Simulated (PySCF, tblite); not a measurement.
# C₄H₈AsBO₃: geometry, infrared bands and NMR shifts

Aim: predict the infrared bands and NMR shifts of C₄H₈AsBO₃ (`[H][As@OH14+]1([H])[BH2-]O/C(=C\OC=O)C1`).

Computed with tblite 0.8.0 and PySCF 2.14.0, with density-fitted response routines of our own, on a single molecule in the gas phase. Atoms count from 0, in the outputs and in this text.

## (1) Starting geometry

17 atoms, charge 0, multiplicity 1; geometry from: force field or distance geometry start.

Bonds of the start (Å): O0–C1 1.26, C1–O2 1.36, O2–C3 1.40, C3–C4 1.36, C4–C5 1.52, C5–As6 1.99, As6–B7 2.06, B7–O8 1.49, O8–C4 1.34, C1–H9 1.09, C3–H10 1.07, C5–H11 1.09, C5–H12 1.09, As6–H13 1.53, As6–H14 1.56, B7–H15 1.20, B7–H16 1.19.

## (2) Optimising the geometry with GFN2-xTB

Job settings and geometry (Å):

```
{"job": {"kind": "relax", "xc": "GFN2-xTB", "basis": "xTB"}, "charge": 0, "multiplicity": 1}
O      2.725300    -1.873600    -0.347500
C      3.081900    -0.977300     0.456300
O      2.512300     0.245300     0.597900
C      1.422100     0.731200    -0.142100
C      0.216900     0.110900    -0.110900
C     -0.900200     0.714500    -0.954300
As    -2.248200     0.753200     0.511400
B     -1.382600    -0.885500     1.408200
O     -0.174400    -0.993900     0.541500
H      3.925100    -1.214200     1.112800
H      1.589600     1.615300    -0.722900
H     -1.245600     0.033100    -1.728300
H     -0.671700     1.731400    -1.268100
H     -3.677100     0.518800     0.026100
H     -2.037600     2.033000     1.385900
H     -1.060100    -0.679700     2.542900
H     -2.082700    -1.850600     1.330700
```

Run with:

```
OMP_NUM_THREADS=1 python probes_run.py task.json out
```

One launch serves the whole session: the jobs run in the order shown.

Output:

```text
step      E/eV     max force
  0    -772.29131    4.339
  1    -772.48472    5.132
  2    -772.71012    1.087
  3    -772.85393    1.139
  4    -773.04912    1.469
  5    -773.10345    0.703
  6    -773.17389    0.861
  7    -773.23801    1.298
  8    -773.29723    0.826
  9    -773.35180    0.701
 10    -773.41083    0.718
 11    -773.47190    0.970
 12    -773.53198    0.736
 13    -773.58330    0.469
 14    -773.62566    0.446
 15    -773.66350    0.542
 16    -773.70217    0.540
 17    -773.74269    0.578
 18    -773.78306    0.592
 19    -773.81689    0.575
 20    -773.84608    0.512
 21    -773.87513    0.508
 22    -773.90260    0.584
 23    -773.93576    0.617
 24    -773.97415    0.506
 25    -774.00221    0.415
 26    -774.02582    0.434
 27    -774.05031    0.350
 28    -774.07072    0.309
 29    -774.08808    0.328
 30    -774.10423    0.399
 31    -774.12088    0.286
 32    -774.13667    0.220
 33    -774.14498    0.250
 34    -774.15587    0.250
 35    -774.16169    0.193
 36    -774.16637    0.174
 37    -774.17095    0.181
 38    -774.17632    0.249
 39    -774.18160    0.231
 40    -774.18611    0.138
 41    -774.19003    0.134
 42    -774.19379    0.141
 43    -774.19707    0.152
 44    -774.19962    0.118
 45    -774.20206    0.122
 46    -774.20512    0.147
 47    -774.20909    0.159
 48    -774.21284    0.162
 49    -774.21562    0.140
 50    -774.21782    0.136
 51    -774.22014    0.125
 52    -774.22290    0.139
 53    -774.22625    0.159
 54    -774.23006    0.208
 55    -774.23363    0.221
 56    -774.23610    0.136
 57    -774.23756    0.083
 58    -774.23856    0.082
 59    -774.23945    0.111
 60    -774.24034    0.124
 61    -774.24130    0.074
 62    -774.24231    0.084
 63    -774.24333    0.085
 64    -774.24430    0.096
 65    -774.24546    0.094
 66    -774.24708    0.111
 67    -774.24918    0.125
 68    -774.25102    0.082
 69    -774.25222    0.066
 70    -774.25301    0.084
 71    -774.25396    0.078
 72    -774.25531    0.098
 73    -774.25643    0.067
 74    -774.25725    0.061
 75    -774.25786    0.066
 76    -774.25847    0.069
 77    -774.25914    0.070
 78    -774.25986    0.070
 79    -774.26063    0.067
 80    -774.26136    0.070
 81    -774.26202    0.065
 82    -774.26264    0.058
 83    -774.26331    0.056
 84    -774.26395    0.069
 85    -774.26452    0.054
 86    -774.26496    0.051
 87    -774.26551    0.091
 88    -774.26607    0.096
 89    -774.26660    0.066
 90    -774.26691    0.037
 91    -774.26713    0.036
 92    -774.26736    0.055
 93    -774.26770    0.069
 94    -774.26813    0.060
 95    -774.26857    0.056
 96    -774.26893    0.052
 97    -774.26919    0.046
 98    -774.26943    0.049
 99    -774.26974    0.039
100    -774.27005    0.033
101    -774.27027    0.033
102    -774.27046    0.036
103    -774.27063    0.038
104    -774.27091    0.040
105    -774.27136    0.046
106    -774.27196    0.060
107    -774.27258    0.065
108    -774.27305    0.053
109    -774.27345    0.039
110    -774.27381    0.041
111    -774.27417    0.050
112    -774.27445    0.042
113    -774.27470    0.075
114    -774.27501    0.047
115    -774.27534    0.043
116    -774.27556    0.050
117    -774.27587    0.043
118    -774.27624    0.041
119    -774.27658    0.046
120    -774.27678    0.068
121    -774.27707    0.046
122    -774.27735    0.058
123    -774.27777    0.061
124    -774.27811    0.077
125    -774.27844    0.033
126    -774.27862    0.110
127    -774.27878    0.027
128    -774.27885    0.058
129    -774.27907    0.030
130    -774.27943    0.039
131    -774.28003    0.094
132    -774.28074    0.162
133    -774.28162    0.078
134    -774.28199    0.302
135    -774.28377    0.055
136    -774.28452    0.042
137    -774.28525    0.219
138    -774.28576    0.042
139    -774.28607    0.054
140    -774.28653    0.065
141    -774.28676    0.069
142    -774.28698    0.070
143    -774.28785    0.073
144    -774.28848    0.150
145    -774.28905    0.075
146    -774.28936    0.286
147    -774.29021    0.105
148    -774.29068    0.081
149    -774.29157    0.314
150    -774.29268    0.208
151    -774.29268    1.033
152    -774.30256    0.256
153    -774.32510    0.880
154    -774.29508    2.304
155    -774.34504    1.019
156    -774.30776    0.634
157    -774.38718    0.818
158    -774.36275    1.410
159    -774.44474    1.140
160    -774.47906    1.006
161    -774.43911    1.242
162    -774.51260    0.645
163    -774.50897    1.453
164    -774.53815    0.751
165    -774.55032    0.659
166    -774.57091    0.415
167    -774.59354    0.525
168    -774.62162    0.623
169    -774.64803    0.479
170    -774.67915    0.724
171    -774.70824    0.399
172    -774.72925    0.569
173    -774.74845    0.423
174    -774.76287    0.630
175    -774.79040    0.291
176    -774.80241    0.209
177    -774.81017    0.212
178    -774.81493    0.237
179    -774.81836    0.161
180    -774.82071    0.112
181    -774.82261    0.097
182    -774.82451    0.118
183    -774.82632    0.125
184    -774.82917    0.111
185    -774.83112    0.138
186    -774.83320    0.145
187    -774.83483    0.146
188    -774.83628    0.124
189    -774.83721    0.091
190    -774.83792    0.058
191    -774.83830    0.040
192    -774.83847    0.033
193    -774.83854    0.036
194    -774.83864    0.019
195    -774.83869    0.016
196    -774.83872    0.019
197    -774.83873    0.018
198    -774.83875    0.016
199    -774.83876    0.014
200    -774.83877    0.009
```

The steps of the relaxation: (not every step is listed)

| step | energy from step 0 (eV) | largest force (eV/Å) |
| --- | --- | --- |
| 0 | 0.0000 | 4.3395 |
| 1 | -0.1934 | 5.1318 |
| 2 | -0.4188 | 1.0874 |
| 3 | -0.5626 | 1.1388 |
| 4 | -0.7578 | 1.4688 |
| 5 | -0.8121 | 0.7030 |
| 6 | -0.8826 | 0.8614 |
| 7 | -0.9467 | 1.2982 |
| 8 | -1.0059 | 0.8264 |
| 26 | -1.7345 | 0.4338 |
| 44 | -1.9083 | 0.1177 |
| 62 | -1.9510 | 0.0836 |
| 80 | -1.9701 | 0.0704 |
| 98 | -1.9781 | 0.0488 |
| 116 | -1.9843 | 0.0497 |
| 134 | -1.9907 | 0.3019 |
| 152 | -2.0113 | 0.2561 |
| 170 | -2.3878 | 0.7239 |
| 188 | -2.5450 | 0.1244 |
| 195 | -2.5474 | 0.0156 |
| 196 | -2.5474 | 0.0194 |
| 197 | -2.5474 | 0.0178 |
| 198 | -2.5474 | 0.0158 |
| 199 | -2.5475 | 0.0136 |
| 200 | -2.5475 | 0.0091 |

Distances of close pairs at the start and the end, largest changes first:

| bond | before (Å) | after (Å) | change (Å) |
| --- | --- | --- | --- |
| O0–B7 | 4.575 | 1.508 | -3.067 |
| As6–B7 | 2.059 | 4.022 | +1.964 |
| As6–H14 | 1.564 | 1.495 | -0.069 |
| C1–O2 | 1.356 | 1.288 | -0.068 |
| C4–O8 | 1.341 | 1.308 | -0.033 |
| O2–C3 | 1.404 | 1.383 | -0.022 |
| B7–O8 | 1.491 | 1.470 | -0.021 |
| C4–C5 | 1.524 | 1.506 | -0.018 |

The end geometry stands in the next job.

## (3) Infrared spectrum with GFN2-xTB

Job settings and geometry (Å):

```
{"job": {"kind": "ir", "xc": "GFN2-xTB", "basis": "xTB"}, "charge": 0, "multiplicity": 1}
O      1.567864    -1.739699     1.419913
C      2.475435    -1.157919     0.794226
O      2.433809    -0.165224    -0.026073
C      1.312449     0.533449    -0.434252
C      0.010204     0.359559    -0.111482
C     -1.005494     1.285196    -0.727357
As    -2.787496     0.448472    -0.442200
B      0.088959    -1.497513     1.587206
O     -0.537732    -0.537738     0.667283
H      3.497807    -1.516828     0.932105
H      1.608804     1.318072    -1.109959
H     -0.806937     1.425689    -1.792418
H     -0.956382     2.267415    -0.251502
H     -3.526230     1.679033    -0.938676
H     -2.947824     0.955145     0.955538
H     -0.014069    -1.090955     2.702034
H     -0.420166    -2.554122     1.415166
```

Output:

```text
mode    cm-1     km/mol
  1      14.6      0.22
  2      78.6      2.44
  3     111.3      3.77
  4     137.6      5.14
  5     226.4      1.21
  6     244.7      7.61
  7     253.1      7.08
  8     332.7     13.85
  9     403.2      7.75
 10     432.3     10.15
 11     508.0      0.58
 12     608.3     24.54
 13     624.5     26.07
 14     642.7      2.76
 15     670.6      1.95
 16     706.5     17.88
 17     745.5     77.40
 18     764.6     17.29
 19     781.4     28.31
 20     824.9    120.68
 21     842.6     51.85
 22     865.3     21.70
 23     939.2     16.71
 24     971.9      1.01
 25    1004.8     49.41
 26    1022.6    148.92
 27    1062.3     89.05
 28    1080.5      2.69
 29    1144.8      1.92
 30    1157.5      9.89
 31    1203.3     27.79
 32    1236.0      5.53
 33    1329.3      7.93
 34    1352.3     57.18
 35    1429.2      1.55
 36    1541.8    336.48
 37    1677.5    303.76
 38    1840.5    826.99
 39    1974.1    606.23
 40    2448.6    119.14
 41    2513.5    120.40
 42    2930.6     29.22
 43    2950.5     26.64
 44    2957.3      3.54
 45    3118.4      6.73
```

The strongest bands and the atoms that carry them (share of the mass-weighted mode):

| cm⁻¹ | km/mol | atoms |
| --- | --- | --- |
| 825 | 120.7 | H14 22 %, C5 15 %, O2 14 % |
| 1023 | 148.9 | H14 49 %, H13 49 % |
| 1542 | 336.5 | C1 31 %, C4 28 %, C3 19 %, O0 11 % |
| 1678 | 303.8 | C1 32 %, C4 28 %, C3 18 %, O0 12 % |
| 1840 | 827.0 | H13 98 % |
| 1974 | 606.2 | H14 98 % |
| 2449 | 119.1 | H15 93 % |
| 2514 | 120.4 | H16 93 % |

The optimised geometry no longer has the bonds of the starting formula, so what follows describes that rearranged structure.

## (4) NMR shieldings: PBE0/pcSseg-1

The job, as its differences from that of step 3:

```diff
@@ -1,2 +1,2 @@
-{"job": {"kind": "ir", "xc": "GFN2-xTB", "basis": "xTB"}, "charge": 0, "multiplicity": 1}
+{"job": {"kind": "nmr", "xc": "PBE0", "basis": "pcSseg-1"}, "charge": 0, "multiplicity": 1}
 O      1.567864    -1.739699     1.419913
```

Level: GIAO PBE0/pcSseg-1 NMR shielding, non-relativistic, gas phase.

Output:

```text
coarse grid: 68552 points
cycle   1  E = -2642.4336460013  dE =  8.896e-01  |g| = 1.109e+00  |ddm| = 3.887e+00
cycle   2  E = -2642.0166283448  dE =  4.170e-01  |g| = 1.739e+00  |ddm| = 1.997e+00
cycle   3  E = -2642.5811448523  dE = -5.645e-01  |g| = 3.843e-01  |ddm| = 1.626e+00
cycle   4  E = -2642.6063170245  dE = -2.517e-02  |g| = 1.472e-01  |ddm| = 3.956e-01
cycle   5  E = -2642.6099489678  dE = -3.632e-03  |g| = 4.901e-02  |ddm| = 1.302e-01
cycle   6  E = -2642.6103860951  dE = -4.371e-04  |g| = 1.334e-02  |ddm| = 3.841e-02
cycle   7  E = -2642.6104152432  dE = -2.915e-05  |g| = 4.962e-03  |ddm| = 1.196e-02
cycle   8  E = -2642.6104193199  dE = -4.077e-06  |g| = 1.274e-03  |ddm| = 3.755e-03
final grid: 145720 points
cycle   9  E = -2642.6104903250  dE =  5.730e-07  |g| = 2.277e-03  |ddm| = 3.226e-03
cycle  10  E = -2642.6104877732  dE =  2.552e-06  |g| = 4.393e-03  |ddm| = 4.040e-03
cycle  11  E = -2642.6104912647  dE = -3.492e-06  |g| = 3.667e-04  |ddm| = 2.625e-03
cycle  12  E = -2642.6104912927  dE = -2.800e-08  |g| = 3.977e-05  |ddm| = 3.017e-04
cycle  13  E = -2642.6104912930  dE = -3.047e-10  |g| = 1.727e-05  |ddm| = 5.372e-05
converged SCF energy = -2642.6104912930

GIAO shielding tensors (ppm)
atom      isotropic    diamagn.    paramagn.     s11        s22        s33       span
  0 O       -1.439     395.462    -396.901   -162.623    -89.727    248.031    410.654
  1 C       19.313     245.579    -226.266    -49.608     22.410     85.138    134.746
  2 O       68.629     394.636    -326.008   -101.576     59.132    248.330    349.906
  3 C       69.440     255.544    -186.104      2.884     94.478    110.957    108.074
  4 C       30.248     254.159    -223.911    -52.255     32.807    110.191    162.446
  5 C      162.576     252.152     -89.576    128.424    165.243    194.060     65.636
  6 As    1755.105    2871.819   -1116.713   1632.176   1707.837   1925.304    293.128
  7 B      103.143     188.332     -85.189     93.429    105.964    110.037     16.608
  8 O      100.869     401.871    -301.002    -21.811     78.027    246.390    268.200
  9 H       23.653      24.537      -0.885     18.369     25.010     27.579      9.209
 10 H       25.336      32.580      -7.244     20.349     24.971     30.689     10.340
 11 H       29.362      30.969      -1.608     22.962     29.418     35.706     12.744
 12 H       28.066      30.658      -2.592     21.424     28.183     34.592     13.168
 13 H       28.711      27.873       0.838     21.475     23.924     40.733     19.258
 14 H       28.487      28.850      -0.363     21.018     24.605     39.838     18.819
 15 H       28.021      30.351      -2.330     24.245     28.728     31.091      6.846
 16 H       28.082      30.217      -2.135     23.705     29.082     31.458      7.754
```

Run time: 63 s. Hardware: 1 thread of Arm Neoverse V1, shared host; peak memory 1.1 GiB.

Shifts follow as δ = σ(reference) − σ, with reference shieldings (ppm) from runs at the same level and on the same kind of geometry: ¹H TMS 31.72, ¹³C TMS 186.9, ¹⁷O H2O 336.1, ¹¹B BF3·OEt2 100.1, ⁷⁵As AsH3 1989. The references are single molecules in the gas phase, so shifts against H2O, NH3, PH3, H3PO4 or CFCl3 are not on the usual liquid scales and can be off by tens of ppm. Shifts against hydride references such as AlH4− lie on their own scale. Each atom is listed at this fixed geometry, with no averaging over motion; a spectrum would average atoms that exchange fast.

| atoms | σ (ppm) | δ (ppm) |
| --- | --- | --- |
| C1 | 19.3 | 167.6 |
| C4 | 30.2 | 156.7 |
| C3 | 69.4 | 117.5 |
| C5 | 162.6 | 24.3 |
| H9 | 23.65 | 8.06 |
| H10 | 25.34 | 6.38 |
| H15 | 28.02 | 3.70 |
| H12 | 28.07 | 3.65 |
| H16 | 28.08 | 3.64 |
| H14 | 28.49 | 3.23 |
| H13 | 28.71 | 3.01 |
| H11 | 29.36 | 2.36 |
| O0 | -1.4 | 337.5 |
| O2 | 68.6 | 267.5 |
| O8 | 100.9 | 235.2 |
| As6 | 1755 | 234 |
| B7 | 103.1 | -3.1 |

Charges from the same density, by scheme (e):

| atoms | Mulliken | IAO | Hirshfeld | ESP fit |
| --- | --- | --- | --- | --- |
| O0 | -0.40 | -0.26 | -0.08 | -0.40 |
| C1 | 0.48 | 0.37 | 0.21 | 0.63 |
| O2 | -0.37 | -0.22 | -0.04 | -0.23 |
| C3 | 0.09 | -0.15 | -0.06 | -0.31 |
| C4 | 0.19 | 0.21 | 0.08 | 0.43 |
| C5 | -0.39 | -0.45 | -0.13 | -0.36 |
| As6 | 0.06 | 0.26 | 0.13 | -0.13 |
| B7 | 0.34 | 0.02 | 0.04 | 0.42 |
| O8 | -0.52 | -0.35 | -0.13 | -0.30 |

Mayer bond orders: O0–C1 1.48, C1–O2 1.27, O2–C3 0.84, C3–C4 1.65, C4–C5 0.94, C5–As6 1.00, As6–B7 0.00, B7–O8 0.75, O8–C4 1.17.


Orbitals, density, ELF and potential are computed afterwards from the orbital file.

Frontier orbitals at PBE0/pcSseg-1, with the share of their density that lies nearest to each atom:

| orbital | energy (eV) | lies on |
| --- | --- | --- |
| HOMO | -6.60 | C3 32 %; O8 18 %; As6 10 % |
| LUMO | -1.66 | C1 40 %; O0 19 %; O2 12 % |

ELF in a plane through or near 11 of the atoms.

Ten even steps from ' ' (0.00) to '@' (1.00):
```
                                                        
                                                        
                                                        
                        **@@##                          
                ::--    @@@@@@--                        
              ..**##==  @@@@@@::  ==++..                
        ..--    **%%##++==##==  ==%%%%==                
        @@@@@@--==--++%%::--==--++**##--                
      ..@@@@@@%%::%%**==++@@--##++**::--  ..++**        
        @@@@@@++====..  ::==**==##==%%++--@@@@@@##      
            ..==%%##==  --##%%==..****::==@@@@@@@@..    
            ::%%++++%%::%%++--%%  --..--..%%@@@@##      
            ++%%%%%%++--++%%%%%%  ----..::==++**::      
            ..--::........::----  ::**##++..            
                  ..++##==..      ..----::              
                  ..==++--..        ....                
                    ....                                
                                                        
                                                        
                                                        
```
The map spans 13.3 Å across and 10.2 Å up, centred on the molecule. Atoms in the plane (x, y in Å): O0 (-2.5, -0.8), C1 (-2.7, 0.4), O2 (-2.0, 1.5), C3 (-0.6, 1.5), C4 (0.3, 0.4), C5 (1.8, 0.8), B7 (-1.2, -1.6), O8 (0.0, -0.8), H9 (-3.8, 0.7), H10 (-0.2, 2.5), H13 (4.1, -0.3).

On the surface of density 0.002 e/bohr³ the electrostatic potential runs from -1.10 V near O8 to 1.85 V near H9.

## (5) Outcome

```
                                   quantity                                               value
  strongest single infrared mode (GFN2-xTB)                               1840 cm⁻¹, 827 km/mol
               zero-point energy (GFN2-xTB)                                       71.1 kcal/mol
     ¹³C shifts against TMS (PBE0/pcSseg-1)                       167.6, 156.7, 117.5, 24.3 ppm
      ¹H shifts against TMS (PBE0/pcSseg-1)  8.06, 6.38, 3.70, 3.65, 3.64, 3.23, 3.01, 2.36 ppm
     ¹⁷O shifts against H2O (PBE0/pcSseg-1)                             337.5, 267.5, 235.2 ppm
   ⁷⁵As shifts against AsH3 (PBE0/pcSseg-1)                                             234 ppm
¹¹B shifts against BF3·OEt2 (PBE0/pcSseg-1)                                            -3.1 ppm
      surface potential, least and greatest                                  -1.10 V and 1.85 V
```

In words: Relaxing lowered the energy by 2.547 eV in 200 steps; the close pair that moved most is O0–B7, from 4.575 to 1.508 Å. All 45 modes are real, so the xTB geometry is a minimum. The strongest single mode, at 1840 cm⁻¹, moves mainly H13. GFN2-xTB is a fitted tight-binding method: band positions and strengths are rough. Its intensities can rank the bands wrongly. The structure rearranged or came apart on optimisation; the results belong to the end geometry, not to the formula as drawn. Shifts at one fixed geometry are not the observed spectrum, which averages over the motion. At PBE0/pcSseg-1: The largest span, 411 ppm, is at O0, where the paramagnetic term is -397 ppm. By nearest atom (PBE0/pcSseg-1), the HOMO sits on C3 32 %; O8 18 % and the LUMO on C1 40 %; O0 19 %. Spin-orbit coupling is left out, which matters for shieldings and couplings at and beside the heavy atoms.
